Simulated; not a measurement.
# Ra2Si (antifluorite): from the first guess to the electronic structure

Task: find the zero-pressure cell of Ra2Si (antifluorite) and describe its electrons. The cell was built by placing the elements on the sites of a structure type; the runs don't test whether it is the stable form.

Computed with an electronic-structure code (DFT PBE, scalar-relativistic, plane waves, PAW, unless a step's input says otherwise).

1 further run of the same task is left out (it didn't finish).

## (1) The structure to begin with

It takes space group Fm-3m (No. 225, cubic). Conventional cell: a = 8.560 Å, b = 8.560 Å, c = 8.560 Å, α = 90.00°, β = 90.00°, γ = 90.00°. Ra (site symmetry -43m) is surrounded by 4 Si at 3.71 Å. Si (site symmetry m-3m) is surrounded by 8 Ra at 3.71 Å.

Structure file:

```
CELL_PARAMETERS angstrom
0.00000 4.27995 4.27995
4.27995 0.00000 4.27995
4.27995 4.27995 0.00000
ATOMIC_POSITIONS crystal
Ra 0.25000 0.25000 0.25000
Ra 0.75000 0.75000 0.75000
Si 0.00000 0.00000 0.00000
```

## (2) The first run (PBE, 4×4×4 mesh)

File input.yaml:

```yaml
crystal:
  lattice:
    - [0.0, 4.2799499223, 4.2799499223]
    - [4.2799499223, 0.0, 4.2799499223]
    - [4.2799499223, 4.2799499223, 0.0]
  atoms:
    - { symbol: Ra, position: [0.25, 0.25, 0.25] }
    - { symbol: Ra, position: [0.75, 0.75, 0.75] }
    - { symbol: Si, position: [0.0, 0.0, 0.0] }
basis:
  ecutwfc: 600
  ecutrho_ratio: 5
kpoints:
  mp_grid: { grid: [4, 4, 4] }
hamiltonian:
  xc: pbe
scf:
  occupations: { method: gaussian, width: 0.05 }
output:
  forces: true
  stress: true
  eigenvalues: true
```

On the command line:

```
$ dft run input.yaml --threads 2 --pin off --max-ram 3072MiB --backend cpu --events-out ev --progress --plain --runs-dir out
```

Output (excerpt; [...] marks lines left out):

```text
Warning: RAYON_NUM_THREADS=2 ignored (pool sized by the plan → 2); use --threads N
[...]
Pseudopotentials: kind: paw
Pseudopotential: Ra, paw, valence charge 20, recommended cutoff 540 eV (normal), Ra.paw
Pseudopotential: Si, paw, valence charge 4, recommended cutoff 420 eV (normal), Si.paw
Functional definition: PBE
[...]
Crystal: 3 atoms, lattice volume = 156.800 Å³
Basis set: ecut = 600 eV, 5209 PW (Γ), exchange–correlation on 120×120×120 points (8 copies of the dense FFT grid, shifted against one another)
Bands: 27, of which v1, the nominal top of the filled ones, is band 22 counted from 1 (21 counted from 0)
Symmetry: 48 space group operations
Space group: Fm-3m (ITA 225), of the structure as read, at distance tolerance 5.4e-5 Å
k-points: 8 of 64
[...]
SCF iter   1: F=—  HF=-31352.931778 eV  |F-HF|=—  |Δ(HF+E_count)|=         —  Δρ=1.86e-2  dr2=2.20e0  ethr=3.10e-3  ⟨swp⟩=7.8  Hψ=1076  notcnv=0
[...]
SCF iter   8: F=-31352.501934 eV  HF=-31352.501934 eV  |F-HF|=9.75e-10  |Δ(HF+E_count)|=   4.24e-7  Δρ=1.69e-6  dr2=2.93e-9  ethr=2.27e-10  ⟨swp⟩=12.4  Hψ=1156  notcnv=0
[...]
SCF converged after 8 iterations
Free energy (F): -31352.501934 eV
[...]
E sigma→0 (E₀):  -31352.501106 eV
Entropy (-TS):   -0.001657 eV (-0.552 meV/atom)
Fermi energy:    7.064666 eV
[...]
--- Forces (eV/Å), atoms counted from 1 ---
  atom   1  Ra     0.00000000    -0.00000000    -0.00000000
  atom   2  Ra     0.00000000     0.00000000    -0.00000000
  atom   3  Si    -0.00000000     0.00000000     0.00000000
[...]
--- Stress (GPa, compression-positive) ---
       -1.890214      -0.000000      -0.000000
        0.000000      -1.890214       0.000000
        0.000000       0.000000      -1.890214
  P = ⅓ Tr σ = -1.8902 GPa (-18.902 kbar)
--- Band table (eV; the first three rows and the last of 8) ---
  k-point 0: bands = ["-57.5581", "-57.5581", "-57.5579", "-57.5579", "-57.5512", "-57.5512", "-57.5512", "-57.5511", "-57.5511", "-57.5511", "-23.5334", "-23.4674", "-5.4525", "-5.4525", "-5.4525", "-5.0282", "-5.0282", "-5.0282", "0.7481", "5.9667", "5.9667", "5.9667", "6.6513", [...]
[...]
```

Run time: 5.4 s. Hardware: 2 threads of an Arm CPU, shared host; peak memory 0.8 GiB.

In short: volume 52.267 Å³/atom, pressure -1.89 GPa, a metal on this mesh.

## (3) Next volume: 51.608 Å³/atom (PBE, 4×4×4 mesh)

Edit input.yaml of step 2 so:

```diff
@@ -2,5 +2,5 @@
   lattice:
-    - [0.0, 4.2799499223, 4.2799499223]
-    - [4.2799499223, 0.0, 4.2799499223]
-    - [4.2799499223, 4.2799499223, 0.0]
+    - [0.0, 4.2618960522, 4.2618960522]
+    - [4.2618960522, 0.0, 4.2618960522]
+    - [4.2618960522, 4.2618960522, 0.0]
   atoms:
```

On the command line:

```
$ dft run input.yaml --threads 2 --pin off --max-ram 3072MiB --backend cpu --events-out ev --progress --plain --runs-dir out
```

Output (excerpt; [...] marks lines left out):

```text
Warning: RAYON_NUM_THREADS=2 ignored (pool sized by the plan → 2); use --threads N
[...]
[... 4 set-up lines as earlier in the session ...]
[...]
Crystal: 3 atoms, lattice volume = 154.824 Å³
Basis set: ecut = 600 eV, 5065 PW (Γ), exchange–correlation on 108×108×108 points (8 copies of the dense FFT grid, shifted against one another)
Bands: 27, of which v1, the nominal top of the filled ones, is band 22 counted from 1 (21 counted from 0)
[... 2 set-up lines as earlier in the session ...]
k-points: 8 of 64
[...]
SCF iter   1: F=—  HF=-31352.959679 eV  |F-HF|=—  |Δ(HF+E_count)|=         —  Δρ=1.89e-2  dr2=2.21e0  ethr=3.10e-3  ⟨swp⟩=7.8  Hψ=1094  notcnv=0
[...]
SCF iter   8: F=-31352.524333 eV  HF=-31352.524333 eV  |F-HF|=1.70e-9  |Δ(HF+E_count)|=   4.30e-7  Δρ=8.98e-7  dr2=1.69e-9  ethr=2.27e-10  ⟨swp⟩=11.9  Hψ=1127  notcnv=0
[...]
SCF converged after 8 iterations
Free energy (F): -31352.524333 eV
[...]
E sigma→0 (E₀):  -31352.523504 eV
Entropy (-TS):   -0.001657 eV (-0.552 meV/atom)
Fermi energy:    7.185562 eV
[...]
--- Forces (eV/Å), atoms counted from 1 ---
  atom   1  Ra    -0.00000000    -0.00000000    -0.00000000
  atom   2  Ra    -0.00000000     0.00000000     0.00000000
  atom   3  Si    -0.00000000     0.00000000    -0.00000000
[...]
--- Stress (GPa, compression-positive) ---
       -1.740497       0.000000       0.000000
       -0.000000      -1.740497      -0.000000
        0.000000      -0.000000      -1.740497
  P = ⅓ Tr σ = -1.7405 GPa (-17.405 kbar)
--- Band table (eV; the first three rows and the last of 8) ---
[... band rows left out ...]
[...]
```

It took 2.2 s on 2 threads of an Arm CPU, shared host; peak memory 0.76 GiB.

In short: volume 51.608 Å³/atom, pressure -1.74 GPa, no gap.

## (4) Volume 49.028 Å³/atom (PBE, 4×4×4 mesh)

Edit input.yaml of step 3 so:

```diff
@@ -2,5 +2,5 @@
   lattice:
-    - [0.0, 4.2618960522, 4.2618960522]
-    - [4.2618960522, 0.0, 4.2618960522]
-    - [4.2618960522, 4.2618960522, 0.0]
+    - [0.0, 4.1896465683, 4.1896465683]
+    - [4.1896465683, 0.0, 4.1896465683]
+    - [4.1896465683, 4.1896465683, 0.0]
   atoms:
```

On the command line:

```
$ dft run input.yaml --threads 2 --pin off --max-ram 3072MiB --backend cpu --events-out ev --progress --plain --runs-dir out
```

Output (excerpt; [...] marks lines left out):

```text
Warning: RAYON_NUM_THREADS=2 ignored (pool sized by the plan → 2); use --threads N
[...]
[... 4 set-up lines as earlier in the session ...]
[...]
Crystal: 3 atoms, lattice volume = 147.083 Å³
Basis set: ecut = 600 eV, 4957 PW (Γ), exchange–correlation on 108×108×108 points (8 copies of the dense FFT grid, shifted against one another)
Bands: 27, of which v1, the nominal top of the filled ones, is band 22 counted from 1 (21 counted from 0)
[... 1 set-up line as earlier in the session ...]
Space group: Fm-3m (ITA 225), of the structure as read, at distance tolerance 5.3e-5 Å
k-points: 8 of 64
[...]
SCF iter   1: F=—  HF=-31353.053342 eV  |F-HF|=—  |Δ(HF+E_count)|=         —  Δρ=1.98e-2  dr2=2.26e0  ethr=3.10e-3  ⟨swp⟩=8.1  Hψ=1115  notcnv=0
[...]
SCF iter   8: F=-31352.592194 eV  HF=-31352.592194 eV  |F-HF|=1.66e-9  |Δ(HF+E_count)|=   3.93e-7  Δρ=1.24e-6  dr2=2.97e-9  ethr=2.27e-10  ⟨swp⟩=11.4  Hψ=1188  notcnv=0
[...]
SCF converged after 8 iterations
Free energy (F): -31352.592194 eV
[...]
E sigma→0 (E₀):  -31352.591340 eV
Entropy (-TS):   -0.001707 eV (-0.569 meV/atom)
Fermi energy:    7.690447 eV
[...]
--- Forces (eV/Å), atoms counted from 1 ---
  atom   1  Ra     0.00000000    -0.00000000     0.00000000
  atom   2  Ra     0.00000000    -0.00000000    -0.00000000
  atom   3  Si    -0.00000000     0.00000000     0.00000000
[...]
--- Stress (GPa, compression-positive) ---
       -1.034704      -0.000000       0.000000
       -0.000000      -1.034704       0.000000
        0.000000      -0.000000      -1.034704
  P = ⅓ Tr σ = -1.0347 GPa (-10.347 kbar)
--- Band table (eV; the first three rows and the last of 8) ---
[... band rows left out ...]
[...]
```

Wall time 2.2 s (2 threads of an Arm CPU, shared host); peak memory 0.74 GiB.

Result: volume 49.028 Å³/atom, pressure -1.03 GPa, a metal on this mesh.

## (5) Next volume: 46.576 Å³/atom (PBE, 4×4×4 mesh)

Edit input.yaml of step 4 so:

```diff
@@ -2,5 +2,5 @@
   lattice:
-    - [0.0, 4.1896465683, 4.1896465683]
-    - [4.1896465683, 0.0, 4.1896465683]
-    - [4.1896465683, 4.1896465683, 0.0]
+    - [0.0, 4.1186218886, 4.1186218886]
+    - [4.1186218886, 0.0, 4.1186218886]
+    - [4.1186218886, 4.1186218886, 0.0]
   atoms:
```

On the command line:

```
$ dft run input.yaml --threads 2 --pin off --max-ram 3072MiB --backend cpu --events-out ev --progress --plain --runs-dir out
```

Output (excerpt; [...] marks lines left out):

```text
Warning: RAYON_NUM_THREADS=2 ignored (pool sized by the plan → 2); use --threads N
[...]
[... 4 set-up lines as earlier in the session ...]
[...]
Crystal: 3 atoms, lattice volume = 139.729 Å³
Basis set: ecut = 600 eV, 4645 PW (Γ), exchange–correlation on 108×108×108 points (8 copies of the dense FFT grid, shifted against one another)
Bands: 27, of which v1, the nominal top of the filled ones, is band 22 counted from 1 (21 counted from 0)
[... 1 set-up line as earlier in the session ...]
Space group: Fm-3m (ITA 225), of the structure as read, at distance tolerance 5.2e-5 Å
k-points: 8 of 64
[...]
SCF iter   1: F=—  HF=-31353.106718 eV  |F-HF|=—  |Δ(HF+E_count)|=         —  Δρ=2.08e-2  dr2=2.31e0  ethr=3.10e-3  ⟨swp⟩=7.5  Hψ=1087  notcnv=0
[...]
SCF iter   8: F=-31352.620320 eV  HF=-31352.620320 eV  |F-HF|=3.99e-9  |Δ(HF+E_count)|=   3.37e-7  Δρ=2.01e-6  dr2=1.16e-8  ethr=2.27e-10  ⟨swp⟩=11.4  Hψ=1120  notcnv=0
[...]
SCF converged after 8 iterations
Free energy (F): -31352.620320 eV
[...]
E sigma→0 (E₀):  -31352.619224 eV
Entropy (-TS):   -0.002191 eV (-0.730 meV/atom)
Fermi energy:    8.217765 eV
[...]
--- Forces (eV/Å), atoms counted from 1 ---
  atom   1  Ra    -0.00000000    -0.00000000     0.00000000
  atom   2  Ra    -0.00000000    -0.00000000     0.00000000
  atom   3  Si    -0.00000000     0.00000000    -0.00000000
[...]
--- Stress (GPa, compression-positive) ---
       -0.152409       0.000000       0.000000
       -0.000000      -0.152409       0.000000
       -0.000000      -0.000000      -0.152409
  P = ⅓ Tr σ = -0.1524 GPa (-1.524 kbar)
--- Band table (eV; the first three rows and the last of 8) ---
[... band rows left out ...]
[...]
```

Run time: 2 s. Hardware: 2 threads of an Arm CPU, shared host; peak memory 0.72 GiB.

In short: volume 46.576 Å³/atom, pressure -0.15 GPa, no gap.

## (6) Volume 46.216 Å³/atom (PBE, 4×4×4 mesh)

Edit input.yaml of step 5 so:

```diff
@@ -2,5 +2,5 @@
   lattice:
-    - [0.0, 4.1186218886, 4.1186218886]
-    - [4.1186218886, 0.0, 4.1186218886]
-    - [4.1186218886, 4.1186218886, 0.0]
+    - [0.0, 4.107962115, 4.107962115]
+    - [4.107962115, 0.0, 4.107962115]
+    - [4.107962115, 4.107962115, 0.0]
   atoms:
```

On the command line:

```
$ dft run input.yaml --threads 2 --pin off --max-ram 3072MiB --backend cpu --events-out ev --progress --plain --runs-dir out
```

Output (excerpt; [...] marks lines left out):

```text
Warning: RAYON_NUM_THREADS=2 ignored (pool sized by the plan → 2); use --threads N
[...]
[... 4 set-up lines as earlier in the session ...]
[...]
Crystal: 3 atoms, lattice volume = 138.647 Å³
Basis set: ecut = 600 eV, 4645 PW (Γ), exchange–correlation on 108×108×108 points (8 copies of the dense FFT grid, shifted against one another)
Bands: 27, of which v1, the nominal top of the filled ones, is band 22 counted from 1 (21 counted from 0)
[... 2 set-up lines as earlier in the session ...]
k-points: 8 of 64
[...]
SCF iter   1: F=—  HF=-31353.111869 eV  |F-HF|=—  |Δ(HF+E_count)|=         —  Δρ=2.10e-2  dr2=2.31e0  ethr=3.10e-3  ⟨swp⟩=7.8  Hψ=1102  notcnv=0
[...]
SCF iter   8: F=-31352.620850 eV  HF=-31352.620850 eV  |F-HF|=3.70e-9  |Δ(HF+E_count)|=   3.42e-7  Δρ=2.32e-6  dr2=1.64e-8  ethr=2.27e-10  ⟨swp⟩=11.5  Hψ=1128  notcnv=0
[...]
SCF converged after 8 iterations
Free energy (F): -31352.620850 eV
[...]
E sigma→0 (E₀):  -31352.619688 eV
Entropy (-TS):   -0.002325 eV (-0.775 meV/atom)
Fermi energy:    8.299214 eV
[...]
--- Forces (eV/Å), atoms counted from 1 ---
  atom   1  Ra     0.00000000     0.00000000     0.00000000
  atom   2  Ra     0.00000000    -0.00000000     0.00000000
  atom   3  Si    -0.00000000     0.00000000     0.00000000
[...]
--- Stress (GPa, compression-positive) ---
       -0.002250      -0.000000       0.000000
       -0.000000      -0.002250       0.000000
       -0.000000      -0.000000      -0.002250
  P = ⅓ Tr σ = -0.0022 GPa (-0.022 kbar)
--- Band table (eV; the first three rows and the last of 8) ---
[... band rows left out ...]
[...]
```

It took 2 s on 2 threads of an Arm CPU, shared host; peak memory 0.72 GiB.

Result: volume 46.216 Å³/atom, pressure 0.00 GPa, no gap.

## (7) The same volume on a finer mesh

Edit input.yaml of step 6 so:

```diff
@@ -13,3 +13,3 @@
 kpoints:
-  mp_grid: { grid: [4, 4, 4] }
+  mp_grid: { grid: [8, 8, 8] }
 hamiltonian:
```

On the command line:

```
$ dft run input.yaml --threads 2 --pin off --max-ram 3072MiB --backend cpu --events-out ev --progress --plain --runs-dir out
```

Output (excerpt; [...] marks lines left out):

```text
Warning: RAYON_NUM_THREADS=2 ignored (pool sized by the plan → 2); use --threads N
[...]
[... 4 set-up lines as earlier in the session ...]
[...]
Crystal: 3 atoms, lattice volume = 138.647 Å³
Basis set: ecut = 600 eV, 4645 PW (Γ), exchange–correlation on 108×108×108 points (8 copies of the dense FFT grid, shifted against one another)
Bands: 27, of which v1, the nominal top of the filled ones, is band 22 counted from 1 (21 counted from 0)
[... 2 set-up lines as earlier in the session ...]
k-points: 29 of 512
[...]
SCF iter   1: F=—  HF=-31353.119276 eV  |F-HF|=—  |Δ(HF+E_count)|=         —  Δρ=2.09e-2  dr2=2.29e0  ethr=3.10e-3  ⟨swp⟩=7.5  Hψ=3899  notcnv=0
[...]
SCF iter   8: F=-31352.628269 eV  HF=-31352.628269 eV  |F-HF|=1.91e-9  |Δ(HF+E_count)|=   2.51e-7  Δρ=1.07e-6  dr2=2.72e-9  ethr=2.27e-10  ⟨swp⟩=12.2  Hψ=4086  notcnv=0
[...]
SCF converged after 8 iterations
Free energy (F): -31352.628269 eV
[...]
E sigma→0 (E₀):  -31352.628111 eV
Entropy (-TS):   -0.000315 eV (-0.105 meV/atom)
Fermi energy:    8.304582 eV
[...]
--- Forces (eV/Å), atoms counted from 1 ---
  atom   1  Ra     0.00000000    -0.00000000    -0.00000000
  atom   2  Ra     0.00000000    -0.00000000     0.00000000
  atom   3  Si    -0.00000000     0.00000000    -0.00000000
[...]
--- Stress (GPa, compression-positive) ---
       -0.092027       0.000000       0.000000
        0.000000      -0.092027      -0.000000
        0.000000      -0.000000      -0.092027
  P = ⅓ Tr σ = -0.0920 GPa (-0.920 kbar)
--- Band table (eV; the first three rows and the last of 29) ---
[... band rows left out ...]
[...]
```

Run time: 5.4 s. Hardware: 2 threads of an Arm CPU, shared host; peak memory 0.8 GiB.

Read off: volume 46.216 Å³/atom, pressure -0.09 GPa, metallic.

## (8) Next volume: 46.031 Å³/atom

Edit input.yaml of step 7 so:

```diff
@@ -2,5 +2,5 @@
   lattice:
-    - [0.0, 4.107962115, 4.107962115]
-    - [4.107962115, 0.0, 4.107962115]
-    - [4.107962115, 4.107962115, 0.0]
+    - [0.0, 4.1024775129, 4.1024775129]
+    - [4.1024775129, 0.0, 4.1024775129]
+    - [4.1024775129, 4.1024775129, 0.0]
   atoms:
```

On the command line:

```
$ dft run input.yaml --threads 2 --pin off --max-ram 3072MiB --backend cpu --events-out ev --progress --plain --runs-dir out
```

Output (excerpt; [...] marks lines left out):

```text
Warning: RAYON_NUM_THREADS=2 ignored (pool sized by the plan → 2); use --threads N
[...]
[... 4 set-up lines as earlier in the session ...]
[...]
Crystal: 3 atoms, lattice volume = 138.092 Å³
Basis set: ecut = 600 eV, 4645 PW (Γ), exchange–correlation on 108×108×108 points (8 copies of the dense FFT grid, shifted against one another)
Bands: 27, of which v1, the nominal top of the filled ones, is band 22 counted from 1 (21 counted from 0)
[... 2 set-up lines as earlier in the session ...]
k-points: 29 of 512
[...]
SCF iter   1: F=—  HF=-31353.121323 eV  |F-HF|=—  |Δ(HF+E_count)|=         —  Δρ=2.10e-2  dr2=2.30e0  ethr=3.10e-3  ⟨swp⟩=7.5  Hψ=3897  notcnv=0
[...]
SCF iter   8: F=-31352.628455 eV  HF=-31352.628455 eV  |F-HF|=1.62e-9  |Δ(HF+E_count)|=   2.46e-7  Δρ=1.07e-6  dr2=2.84e-9  ethr=2.27e-10  ⟨swp⟩=12.3  Hψ=3945  notcnv=0
[...]
SCF converged after 8 iterations
Free energy (F): -31352.628455 eV
[...]
E sigma→0 (E₀):  -31352.628289 eV
Entropy (-TS):   -0.000332 eV (-0.111 meV/atom)
Fermi energy:    8.346483 eV
[...]
--- Forces (eV/Å), atoms counted from 1 ---
  atom   1  Ra     0.00000000     0.00000000    -0.00000000
  atom   2  Ra    -0.00000000     0.00000000    -0.00000000
  atom   3  Si    -0.00000000     0.00000000    -0.00000000
[...]
--- Stress (GPa, compression-positive) ---
       -0.015679       0.000000       0.000000
        0.000000      -0.015679      -0.000000
        0.000000       0.000000      -0.015679
  P = ⅓ Tr σ = -0.0157 GPa (-0.157 kbar)
--- Band table (eV; the first three rows and the last of 29) ---
[... band rows left out ...]
[...]
```

It took 5.3 s on 2 threads of an Arm CPU, shared host; peak memory 0.8 GiB.

This gives: volume 46.031 Å³/atom, pressure -0.02 GPa, a metal on this mesh.

## (9) The volume search in one table

| step | level | mesh | relaxed | volume (Å³/atom) | pressure (GPa) |
| --- | --- | --- | --- | --- | --- |
| 2 | PBE | 4×4×4 | nothing | 52.267 | -1.89 |
| 3 | PBE | 4×4×4 | nothing | 51.608 | -1.74 |
| 4 | PBE | 4×4×4 | nothing | 49.028 | -1.03 |
| 5 | PBE | 4×4×4 | nothing | 46.576 | -0.15 |
| 6 | PBE | 4×4×4 | nothing | 46.216 | 0.00 |
| 7 | PBE | 8×8×8 | nothing | 46.216 | -0.09 |
| 8 | PBE | 8×8×8 | nothing | 46.031 | -0.02 |

How the cell compares, before and after:

| cell as typed | before | after | change |
| --- | --- | --- | --- |
| a (Å) | 6.053 | 5.802 | -4.1 % |
| b (Å) | 6.053 | 5.802 | -4.1 % |
| c (Å) | 6.053 | 5.802 | -4.1 % |
| volume (Å³/atom) | 52.267 | 46.031 | -11.9 % |
| shortest distance (Å) | 3.707 | 3.553 | -4.1 % |
| space group | Fm-3m | Fm-3m | same |

[end of part 1 of 2]
